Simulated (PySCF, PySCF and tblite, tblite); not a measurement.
# C₁₁H₈OS: conformers and averaged spectra

Aim: find the conformers of C₁₁H₈OS (`O=C(c1ccccc1)c1cccs1`), weigh them, and average their properties.

Computed with tblite 0.8.0 (tight binding) and PySCF 2.14.0 (DFT, with response routines of our own); each step states its level. Atoms count from 0 throughout.

## Step 1: The starting structure

21 atoms, charge 0, multiplicity 1; geometry from: MMFF94s geometry.

Bonds of the start (Å): C10–C11 1.38, C10–H19 1.09, C11–H20 1.09, C11–S12 1.71, C1–C2 1.47, C1–C8 1.46, C2–C3 1.40, C2–C7 1.41, C3–C4 1.39, C3–H13 1.10, C4–C5 1.40, C4–H14 1.08, C5–C6 1.40, C5–H15 1.08, C6–C7 1.40, C6–H16 1.08, C7–H17 1.08, C8–C9 1.37, C8–S12 1.72, C9–C10 1.42, C9–H18 1.08, O0–C1 1.24.

## Step 2: GFN2-xTB relaxation, conformer 1

Job settings and geometry (Å):

```
{"job": {"xc": "GFN2-xTB", "basis": "xTB", "kind": "relax"}, "charge": 0, "multiplicity": 1}
O      0.373200    -2.358100     0.441900
C      0.379100    -1.136000     0.230000
C     -0.905400    -0.513000    -0.108800
C     -2.044300    -0.821000     0.643900
C     -3.282900    -0.272100     0.340200
C     -3.401800     0.592600    -0.759600
C     -2.277500     0.897000    -1.539100
C     -1.030700     0.342800    -1.216200
C      1.613200    -0.357600     0.325800
C      2.895900    -0.848500     0.264700
C      3.883900     0.167300     0.406600
C      3.316000     1.403800     0.608400
S      1.607400     1.334600     0.634100
H     -1.955000    -1.513200     1.491700
H     -4.160800    -0.505200     0.931300
H     -4.365900     1.026300    -0.994100
H     -2.374900     1.559200    -2.389200
H     -0.180800     0.556100    -1.850300
H      3.118900    -1.895700     0.115400
H      4.961300    -0.000200     0.385900
H      3.822500     2.357800     0.759400
```

Command:

```sh
$ OMP_NUM_THREADS=1 python ens_run.py task.json out
```

One launch serves the whole session.

The program printed:

```text
step      E/eV     max force
  0    -949.54835    2.041
  1    -949.60971    1.883
  2    -949.64351    0.297
  3    -949.65515    0.238
  4    -949.66244    0.205
  5    -949.66805    0.224
  6    -949.67292    0.198
  7    -949.67624    0.127
  8    -949.67895    0.118
  9    -949.68133    0.103
 10    -949.68333    0.121
 11    -949.68501    0.098
 12    -949.68672    0.087
 13    -949.68856    0.087
 14    -949.69015    0.088
 15    -949.69119    0.065
 16    -949.69190    0.061
 17    -949.69255    0.048
 18    -949.69317    0.067
 19    -949.69372    0.079
 20    -949.69424    0.075
 21    -949.69484    0.062
 22    -949.69556    0.062
 23    -949.69635    0.069
 24    -949.69719    0.087
 25    -949.69806    0.087
 26    -949.69883    0.063
 27    -949.69940    0.059
 28    -949.69984    0.063
 29    -949.70028    0.064
 30    -949.70077    0.067
 31    -949.70125    0.050
 32    -949.70170    0.061
 33    -949.70226    0.065
 34    -949.70303    0.085
 35    -949.70394    0.091
 36    -949.70473    0.063
 37    -949.70532    0.042
 38    -949.70587    0.052
 39    -949.70650    0.063
 40    -949.70703    0.051
 41    -949.70735    0.044
 42    -949.70759    0.034
 43    -949.70759    0.034
 44    -949.70771    0.032
 45    -949.70805    0.048
 46    -949.70817    0.042
 47    -949.70836    0.061
 48    -949.70855    0.041
 49    -949.70867    0.034
 50    -949.70883    0.033
 51    -949.70896    0.037
 52    -949.70905    0.023
 53    -949.70911    0.018
 54    -949.70916    0.022
 55    -949.70921    0.021
 56    -949.70925    0.017
 57    -949.70928    0.016
 58    -949.70933    0.025
 59    -949.70938    0.029
 60    -949.70944    0.023
 61    -949.70950    0.017
 62    -949.70956    0.017
 63    -949.70961    0.024
 64    -949.70966    0.018
 65    -949.70969    0.014
 66    -949.70972    0.012
 67    -949.70976    0.018
 68    -949.70979    0.018
 69    -949.70983    0.015
 70    -949.70987    0.016
 71    -949.70994    0.022
 72    -949.71001    0.026
 73    -949.71009    0.024
 74    -949.71016    0.022
 75    -949.71023    0.020
 76    -949.71030    0.020
 77    -949.71037    0.018
 78    -949.71042    0.017
 79    -949.71048    0.020
 80    -949.71054    0.023
 81    -949.71060    0.018
 82    -949.71066    0.017
 83    -949.71072    0.020
 84    -949.71079    0.031
 85    -949.71088    0.030
 86    -949.71095    0.016
 87    -949.71099    0.013
 88    -949.71101    0.013
 89    -949.71103    0.015
 90    -949.71105    0.009
 91    -949.71106    0.009
 92    -949.71107    0.010
 93    -949.71109    0.015
 94    -949.71112    0.015
 95    -949.71114    0.011
 96    -949.71116    0.010
 97    -949.71117    0.014
 98    -949.71119    0.015
 99    -949.71120    0.012
100    -949.71121    0.008
101    -949.71122    0.007
102    -949.71122    0.006
103    -949.71123    0.005
104    -949.71123    0.005
105    -949.71123    0.005
106    -949.71124    0.006
107    -949.71124    0.007
108    -949.71124    0.005
109    -949.71125    0.005
110    -949.71125    0.005
111    -949.71126    0.005
112    -949.71126    0.006
113    -949.71127    0.006
114    -949.71127    0.006
115    -949.71128    0.009
116    -949.71128    0.005
117    -949.71129    0.005
118    -949.71129    0.005
119    -949.71129    0.004
120    -949.71129    0.003
```

Gain 0.163 eV; displacement 0.16 Å root mean square.

GFN2-xTB relaxation, conformer 2:

Job settings and geometry (Å):

```
{"job": {"xc": "GFN2-xTB", "basis": "xTB", "kind": "relax"}, "charge": 0, "multiplicity": 1}
O      0.152200    -1.699700     1.796100
C      0.315300    -0.884700     0.875200
C     -0.890500    -0.380000     0.206100
C     -1.044100     0.987400    -0.126800
C     -2.208700     1.424800    -0.739000
C     -3.236700     0.525700    -1.045100
C     -3.100400    -0.817500    -0.707500
C     -1.933500    -1.267600    -0.071400
C      1.635000    -0.437000     0.436200
C      2.019900     0.076700    -0.785300
C      3.409200     0.401200    -0.829400
C      4.035800     0.114900     0.364600
S      2.957400    -0.542100     1.522400
H     -0.263300     1.698700     0.128700
H     -2.325300     2.487500    -0.993900
H     -4.142600     0.878500    -1.514900
H     -3.905500    -1.514500    -0.918600
H     -1.848300    -2.326900     0.198800
H      1.355800     0.210400    -1.627500
H      3.930400     0.817900    -1.681600
H      5.079100     0.263300     0.618100
```

The program printed:

```text
step      E/eV     max force
  0    -949.55122    1.842
  1    -949.61418    1.629
  2    -949.64737    0.367
  3    -949.65914    0.322
  4    -949.66598    0.242
  5    -949.66981    0.156
  6    -949.67300    0.119
  7    -949.67498    0.120
  8    -949.67659    0.080
  9    -949.67767    0.071
 10    -949.67852    0.081
 11    -949.67940    0.071
 12    -949.68058    0.072
 13    -949.68192    0.072
 14    -949.68297    0.070
 15    -949.68360    0.058
 16    -949.68406    0.053
 17    -949.68455    0.054
 18    -949.68507    0.049
 19    -949.68557    0.046
 20    -949.68601    0.051
 21    -949.68641    0.048
 22    -949.68674    0.041
 23    -949.68701    0.038
 24    -949.68701    0.038
 25    -949.68714    0.033
 26    -949.68749    0.050
 27    -949.68759    0.035
 28    -949.68774    0.053
 29    -949.68801    0.047
 30    -949.68811    0.029
 31    -949.68825    0.031
 32    -949.68839    0.054
 33    -949.68863    0.060
 34    -949.68892    0.063
 35    -949.68920    0.055
 36    -949.68945    0.044
 37    -949.68970    0.053
 38    -949.68994    0.039
 39    -949.69021    0.040
 40    -949.69048    0.036
 41    -949.69077    0.050
 42    -949.69106    0.047
 43    -949.69132    0.038
 44    -949.69157    0.043
 45    -949.69183    0.054
 46    -949.69212    0.055
 47    -949.69237    0.040
 48    -949.69251    0.026
 49    -949.69259    0.022
 50    -949.69265    0.020
 51    -949.69270    0.017
 52    -949.69276    0.017
 53    -949.69282    0.019
 54    -949.69288    0.021
 55    -949.69292    0.016
 56    -949.69296    0.014
 57    -949.69299    0.015
 58    -949.69302    0.012
 59    -949.69305    0.009
 60    -949.69306    0.008
 61    -949.69307    0.010
 62    -949.69308    0.009
 63    -949.69310    0.009
 64    -949.69311    0.006
 65    -949.69311    0.007
 66    -949.69312    0.009
 67    -949.69313    0.008
 68    -949.69314    0.008
 69    -949.69315    0.008
 70    -949.69316    0.009
 71    -949.69318    0.010
 72    -949.69319    0.009
 73    -949.69320    0.007
 74    -949.69320    0.005
 75    -949.69321    0.005
 76    -949.69321    0.006
 77    -949.69322    0.006
 78    -949.69322    0.007
 79    -949.69323    0.008
 80    -949.69324    0.007
 81    -949.69325    0.007
 82    -949.69326    0.009
 83    -949.69327    0.008
 84    -949.69328    0.009
 85    -949.69329    0.007
 86    -949.69329    0.005
 87    -949.69330    0.008
 88    -949.69331    0.011
 89    -949.69332    0.013
 90    -949.69334    0.012
 91    -949.69336    0.010
 92    -949.69337    0.010
 93    -949.69339    0.011
 94    -949.69341    0.011
 95    -949.69343    0.008
 96    -949.69344    0.005
 97    -949.69344    0.005
 98    -949.69345    0.005
 99    -949.69345    0.004
100    -949.69345    0.005
101    -949.69345    0.003
```

Gain 0.142 eV; displacement 0.10 Å root mean square.

## Step 3: Shieldings, conformer 1: PBE0/6-31G*

Job settings and geometry (Å):

```
{"job": {"xc": "PBE0", "basis": "6-31G*", "kind": "nmr", "pop": true}, "charge": 0, "multiplicity": 1}
O      0.435077    -2.414823     0.437565
C      0.380673    -1.223437     0.195323
C     -0.901504    -0.546322    -0.132410
C     -2.037570    -0.898560     0.591897
C     -3.251354    -0.297309     0.319780
C     -3.346372     0.642860    -0.693734
C     -2.226851     0.973306    -1.439239
C     -1.006156     0.385276    -1.161303
C      1.580753    -0.389745     0.254195
C      2.868758    -0.852446     0.373566
C      3.818075     0.176826     0.467710
C      3.246233     1.413553     0.438330
S      1.543089     1.346531     0.281912
H     -1.947559    -1.639947     1.371810
H     -4.125945    -0.565341     0.893781
H     -4.295536     1.110873    -0.909196
H     -2.304856     1.691295    -2.242219
H     -0.144551     0.626187    -1.766149
H      3.098654    -1.902548     0.384633
H      4.876742     0.012503     0.557657
H      3.731280     2.368210     0.498060
```

The program printed:

```text
coarse grid: 19616 points
cycle   1  E = -896.6105816402  dE =  2.740e+00  |g| = 8.485e-01  |ddm| = 5.077e+00
cycle   2  E = -896.0624636156  dE =  5.481e-01  |g| = 1.818e+00  |ddm| = 3.109e+00
cycle   3  E = -896.7603599647  dE = -6.979e-01  |g| = 2.118e-01  |ddm| = 2.480e+00
cycle   4  E = -896.7706718227  dE = -1.031e-02  |g| = 8.349e-02  |ddm| = 3.472e-01
cycle   5  E = -896.7721875226  dE = -1.516e-03  |g| = 2.912e-02  |ddm| = 1.176e-01
cycle   6  E = -896.7724174531  dE = -2.299e-04  |g| = 9.413e-03  |ddm| = 4.422e-02
cycle   7  E = -896.7724390289  dE = -2.158e-05  |g| = 2.881e-03  |ddm| = 1.184e-02
cycle   8  E = -896.7724408718  dE = -1.843e-06  |g| = 1.228e-03  |ddm| = 4.616e-03
final grid: 189224 points
cycle   9  E = -896.6464287775  dE = -2.599e-05  |g| = 1.311e-02  |ddm| = 4.063e-02
cycle  10  E = -896.6463479213  dE =  8.086e-05  |g| = 2.326e-02  |ddm| = 3.843e-02
cycle  11  E = -896.6464701765  dE = -1.223e-04  |g| = 3.397e-03  |ddm| = 2.610e-02
cycle  12  E = -896.6464726267  dE = -2.450e-06  |g| = 5.753e-04  |ddm| = 3.812e-03
cycle  13  E = -896.6464727087  dE = -8.198e-08  |g| = 2.506e-04  |ddm| = 1.082e-03
cycle  14  E = -896.6464727255  dE = -1.673e-08  |g| = 5.329e-05  |ddm| = 3.099e-04
cycle  15  E = -896.6464727260  dE = -5.493e-10  |g| = 2.901e-05  |ddm| = 8.661e-05
converged SCF energy = -896.6464727260

GIAO shielding tensors (ppm)
atom      isotropic    diamagn.    paramagn.     s11        s22        s33       span
  0 O     -221.558     398.053    -619.611   -762.103   -271.264    368.693   1130.796
  1 C       17.591     247.351    -229.760    -59.960      2.699    110.034    169.995
  2 C       61.398     260.513    -199.116    -16.254     29.027    171.420    187.674
  3 C       71.695     260.042    -188.347    -23.934     51.962    187.057    210.991
  4 C       73.562     256.892    -183.330    -22.606     56.025    187.269    209.875
  5 C       71.057     255.915    -184.858    -27.243     53.066    187.347    214.589
  6 C       75.493     257.773    -182.280    -19.216     58.351    187.345    206.561
  7 C       72.484     264.586    -192.102    -16.498     49.289    184.661    201.159
  8 C       55.416     265.246    -209.830     -8.412     47.598    127.063    135.476
  9 C       68.488     257.611    -189.124     -2.994     39.817    168.640    171.634
 10 C       75.679     258.463    -182.784      5.562     58.424    163.052    157.491
 11 C       65.120     268.269    -203.149    -21.258     61.323    155.295    176.552
 12 S      326.896    1063.907    -737.010    221.812    316.440    442.437    220.625
 13 H       24.438      32.008      -7.571     20.605     23.862     28.846      8.240
 14 H       24.802      27.114      -2.312     21.200     25.510     27.696      6.495
 15 H       24.765      26.002      -1.237     21.429     25.275     27.591      6.163
 16 H       24.896      29.399      -4.503     21.233     25.241     28.214      6.981
 17 H       24.494      35.073     -10.579     20.584     22.711     30.188      9.604
 18 H       24.198      30.899      -6.701     20.558     24.515     27.521      6.963
 19 H       25.202      26.523      -1.321     21.829     25.723     28.055      6.226
 20 H       25.130      29.409      -4.279     21.906     25.290     28.195      6.289
```

Wall time 83 s (1 thread of Intel Xeon Platinum 8259CL at 2.50GHz, shared host); peak memory 0.94 GiB.

This run: HOMO -6.91 eV, LUMO -1.64 eV; dipole 2.94 D.

Orbitals, density, ELF and potential are computed afterwards from the orbital file.

Frontier orbitals at PBE0/6-31G*, with the share of their density that lies nearest to each atom:

```csv
orbital,energy (eV),lies on
HOMO,-6.91,"O0 28 %; C8, C11 about 22 % each; C9, C10 about 7 % each"
LUMO,-1.64,"C1 20 %; O0 18 %; C9, C11 about 11 % each"
```

ELF in a plane through or near 6 of the atoms.

Ten even steps from '0' (0.00) to '9' (1.00):
```
0000000000000000000000000000
0000000000000000000000000000
0000000000000000000000000000
0000000000035530010000000000
0000000120067760131000000000
0000001781057750353000000000
0000001894016730465221000000
0000000675344474867653000000
0007973745539493876663000000
0019996867237365521683000000
0019995341673059611545410000
0007876740574045566619961000
0000014753786046873859981000
0000002553787013467404840000
0000001331685000158600100000
0000000000131000048700000000
0000000000000000025400000000
0000000000000000000000000000
0000000000000000000000000000
0000000000000000000000000000
```
The map spans 15.0 Å across and 9.9 Å up, centred on the molecule. Atoms in the plane (x, y in Å): C1 (-0.4, 1.2), C2 (0.9, 0.5), C6 (2.4, -1.4), C8 (-1.6, 0.4), C9 (-2.9, 0.8), H19 (-4.9, 0.0).

On the surface of density 0.002 e/bohr³ the electrostatic potential runs from -1.71 V near O0 to 1.25 V near H20.

## Step 4: Shieldings, conformer 2: PBE0/6-31G*

Job settings and geometry (Å):

```
{"job": {"xc": "PBE0", "basis": "6-31G*", "kind": "nmr", "pop": false}, "charge": 0, "multiplicity": 1}
O      0.209175    -1.702628     1.840216
C      0.304728    -0.900377     0.930521
C     -0.890131    -0.383808     0.209677
C     -1.009641     0.953925    -0.156678
C     -2.155180     1.396175    -0.793348
C     -3.182274     0.510404    -1.076689
C     -3.074054    -0.818945    -0.701161
C     -1.938778    -1.262236    -0.049598
C      1.600478    -0.408707     0.473016
C      1.954570     0.182065    -0.715540
C      3.330294     0.449289    -0.801687
C      4.006240     0.058044     0.316252
S      2.987653    -0.658992     1.487228
H     -0.220552     1.651443     0.083120
H     -2.247957     2.436684    -1.068076
H     -4.070878     0.859275    -1.581892
H     -3.878505    -1.508051    -0.911066
H     -1.843035    -2.291647     0.261978
H      1.253953     0.392347    -1.503650
H      3.799132     0.910896    -1.652318
H      5.055842     0.151786     0.514839
```

The program printed:

```text
coarse grid: 19616 points
cycle   1  E = -896.6190638074  dE =  2.730e+00  |g| = 8.323e-01  |ddm| = 5.082e+00
cycle   2  E = -896.1592549233  dE =  4.598e-01  |g| = 1.704e+00  |ddm| = 2.699e+00
cycle   3  E = -896.7613607713  dE = -6.021e-01  |g| = 2.241e-01  |ddm| = 2.077e+00
cycle   4  E = -896.7719057566  dE = -1.054e-02  |g| = 9.797e-02  |ddm| = 3.634e-01
cycle   5  E = -896.7741018110  dE = -2.196e-03  |g| = 3.987e-02  |ddm| = 1.665e-01
cycle   6  E = -896.7745772059  dE = -4.754e-04  |g| = 7.728e-03  |ddm| = 5.682e-02
cycle   7  E = -896.7745907083  dE = -1.350e-05  |g| = 2.606e-03  |ddm| = 9.143e-03
cycle   8  E = -896.7745921749  dE = -1.467e-06  |g| = 9.560e-04  |ddm| = 3.243e-03
final grid: 189224 points
cycle   9  E = -896.6490240669  dE = -2.971e-05  |g| = 1.440e-02  |ddm| = 4.489e-02
cycle  10  E = -896.6488969055  dE =  1.272e-04  |g| = 2.742e-02  |ddm| = 4.260e-02
cycle  11  E = -896.6490735750  dE = -1.767e-04  |g| = 3.508e-03  |ddm| = 3.079e-02
cycle  12  E = -896.6490763472  dE = -2.772e-06  |g| = 5.223e-04  |ddm| = 3.844e-03
cycle  13  E = -896.6490764097  dE = -6.244e-08  |g| = 2.604e-04  |ddm| = 9.701e-04
cycle  14  E = -896.6490764274  dE = -1.773e-08  |g| = 7.229e-05  |ddm| = 3.517e-04
cycle  15  E = -896.6490764286  dE = -1.234e-09  |g| = 2.801e-05  |ddm| = 1.061e-04
cycle  16  E = -896.6490764288  dE = -2.001e-10  |g| = 7.929e-06  |ddm| = 3.852e-05
converged SCF energy = -896.6490764288

GIAO shielding tensors (ppm)
atom      isotropic    diamagn.    paramagn.     s11        s22        s33       span
  0 O     -225.628     396.983    -622.611   -751.565   -269.666    344.346   1095.911
  1 C       16.908     249.509    -232.601    -57.260     -2.453    110.436    167.696
  2 C       63.094     260.229    -197.135    -16.453     33.641    172.093    188.546
  3 C       71.766     265.433    -193.667    -17.295     49.315    183.278    200.574
  4 C       75.229     258.551    -183.322    -19.920     58.822    186.785    206.706
  5 C       70.932     256.309    -185.378    -27.304     53.005    187.094    214.397
  6 C       73.378     257.103    -183.726    -22.943     55.953    187.122    210.065
  7 C       71.421     260.246    -188.825    -24.471     51.308    187.426    211.897
  8 C       51.354     262.141    -210.787      4.830     30.356    118.875    114.045
  9 C       68.151     262.068    -193.917      4.931     36.270    163.252    158.322
 10 C       76.700     258.141    -181.441      7.282     63.049    159.769    152.487
 11 C       64.233     266.612    -202.379    -21.342     54.524    159.517    180.859
 12 S      327.369    1061.020    -733.651    192.198    329.970    459.940    267.742
 13 H       24.595      36.531     -11.936     20.640     22.796     30.348      9.708
 14 H       24.872      30.115      -5.243     21.226     25.244     28.146      6.920
 15 H       24.723      26.339      -1.616     21.378     25.235     27.556      6.178
 16 H       24.739      27.076      -2.337     21.142     25.396     27.681      6.539
 17 H       24.341      31.809      -7.467     20.423     23.741     28.859      8.436
 18 H       25.089      36.087     -10.998     20.619     24.888     29.761      9.142
 19 H       25.388      29.046      -3.659     21.936     26.249     27.978      6.042
 20 H       24.966      27.028      -2.062     21.955     25.135     27.808      5.852
```

Wall time 60 s (1 thread of Intel Xeon Platinum 8259CL at 2.50GHz, shared host); peak memory 1.1 GiB.

This run: HOMO -6.93 eV, LUMO -1.68 eV; dipole 3.77 D.

(Part 1 of 2 ends here.)
